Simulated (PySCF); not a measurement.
**One shape, several levels: SiF3 (trifluorosilyl)**

Aim: a comparison of 4 runs (USVWN5/STO-3G, UMP2/STO-3G, UCCSDT/STO-3G, UCISD/STO-3G) of SiF3 (trifluorosilyl). 

The calculation is run with PySCF 2.14.0.

6 further runs of the same task are left out: 6 set aside as unsound or not needed.

**1. Starting point**

The species is SiF3 (4 atoms), meant as a doublet with charge 0. As SMILES, `F[Si](F)F`. One bond was lengthened or shortened from a relaxed shape.

Bond lengths: F1–Si2 1.590 Å, Si2–F3 1.908 Å, Si2–F4 1.590 Å. Angles: F1–Si2–F3 104.5°, F1–Si2–F4 104.3°, F3–Si2–F4 104.5°.

**2. The energy at USVWN5/STO-3G (run 1)**

Input file run.py:

```python
from pyscf import gto, dft

system = gto.M(
    atom='F 0.915380 -0.282371 1.302155; Si -0.197750 0.470659 0.451985; F -0.962750 -0.889100 -0.646850; F 0.627590 1.380639 -0.557915',
    basis='sto-3g',
    max_memory=1860,
    spin=1,
    verbose=3,
    charge=0,
)

mf = dft.UKS(system, xc='svwn')
mf.grids.level = 5
mf.conv_tol = 1e-10
mf.kernel()
if not mf.converged:
    mf = mf.newton().run(mf.mo_coeff, mf.mo_occ)

e_final = mf.e_tot
print('E(%s) = %.9f' % ('SVWN5', e_final))
```

Command:

```sh
$ OMP_NUM_THREADS=1 python run.py
```

The program printed:

```text
converged SCF energy = -578.163673675199  <S^2> = 0.750955  2S+1 = 2.0009548
E(SVWN5) = -578.163673675
```

It took 3.6 s on 1 thread of Intel Xeon Platinum 8488C (Sapphire Rapids), shared host; peak memory 0.15 GiB.

**3. A single-point energy at UMP2/STO-3G (run 2)**

Input file input.py:

```python
from pyscf import gto, scf, mp

molecule = gto.Mole()
molecule.atom = '''
F      1.729817    -0.533604     2.460716
Si    -0.373693     0.889417     0.854128
F     -1.819334    -1.680155    -1.222369
F      1.185973     2.609030    -1.054307
'''
molecule.spin = 1
molecule.unit = 'bohr'
molecule.basis = 'sto-3g'
molecule.verbose = 3
molecule.max_memory = 1860
molecule.charge = 0
molecule.build()

myscf = scf.UHF(molecule)
myscf.conv_tol = 1e-10
myscf.kernel()
if not myscf.converged:
    myscf = myscf.newton().run(myscf.mo_coeff, myscf.mo_occ)

pt = mp.MP2(myscf, frozen=8).run()
e_tot = pt.e_tot
print('E(%s) = %.9f' % ('MP2', e_tot))
```

Command:

```sh
$ OMP_NUM_THREADS=1 python input.py
```

The program printed:

```text
converged SCF energy = -579.693000323084  <S^2> = 0.84169329  2S+1 = 2.0896826
E(UMP2) = -579.765146565594  E_corr = -0.0721462425108347
E(SCS-UMP2) = -579.767081656431  E_corr = -0.0740813333472529
E(MP2) = -579.765146566
```

Run time: 1 s. Hardware: 1 thread of Intel Xeon Platinum 8488C (Sapphire Rapids), shared host; peak memory 0.12 GiB.

Run 3 isn't shown in full; the table further down has it.

**4. A single-point energy at UCISD/STO-3G (run 4)**

Input file calc.py:

```python
from pyscf import gto, scf, ci

mol = gto.M(
    atom='F 0.915380 -0.282371 1.302155; Si -0.197750 0.470659 0.451985; F -0.962750 -0.889100 -0.646850; F 0.627590 1.380639 -0.557915',
    verbose=3,
    spin=1,
    basis='sto-3g',
    max_memory=1860,
)

mf = scf.UHF(mol)
mf.conv_tol = 1e-10
mf.kernel()
if not mf.converged:
    mf = mf.newton().run(mf.mo_coeff, mf.mo_occ)

cisd = ci.CISD(mf, frozen=8)
cisd.kernel()
e_final = cisd.e_tot
print('E = %.10f Eh' % e_final)
```

Command:

```sh
$ OMP_NUM_THREADS=1 python calc.py
```

The program printed:

```text
converged SCF energy = -579.693000337601  <S^2> = 0.84169332  2S+1 = 2.0896826
E(UCISD) = -579.7885939789188  E_corr = -0.09559364131751238
E = -579.7885939789 Eh
```

It took 1.2 s on 1 thread of Intel Xeon Platinum 8488C (Sapphire Rapids), shared host; peak memory 0.11 GiB.

**5. All runs side by side**

```tsv
run	level	integration grid	frozen core orbitals	energy (Eh)	dipole moment (D) of the reference	HOMO energy (eV)	LUMO energy (eV)	wall time
1	USVWN5/STO-3G	5	–	-578.163674	0.84	-1.33	-0.47	3.6 s
2	UMP2/STO-3G	–	8	-579.765147	1.72	-7.57	4.64	1 s
3	UCCSDT/STO-3G	–	8	-579.800787	1.72	-7.57	4.64	6 s
4	UCISD/STO-3G	–	8	-579.788594	1.72	-7.57	4.64	1.2 s
```

**6. Outcome**

```
                                                         quantity          value
                                              run 4: total energy  -579.78859 Eh
                      run 4: dipole moment (Hartree–Fock density)         1.72 D
run 4: HOMO energy (Hartree–Fock orbitals) (highest over α and β)       -7.57 eV
 run 4: LUMO energy (Hartree–Fock orbitals) (lowest over α and β)        4.64 eV
               run 4: correlation energy (8 core orbitals frozen)      -95.6 mEh
                         run 4: ⟨S²⟩ of the reference determinant          0.842
```

**Reading.** In runs 1, 2, 3, 4 the basis is minimal, so the values are rough. All runs together took 12 s, the longest 6 s.
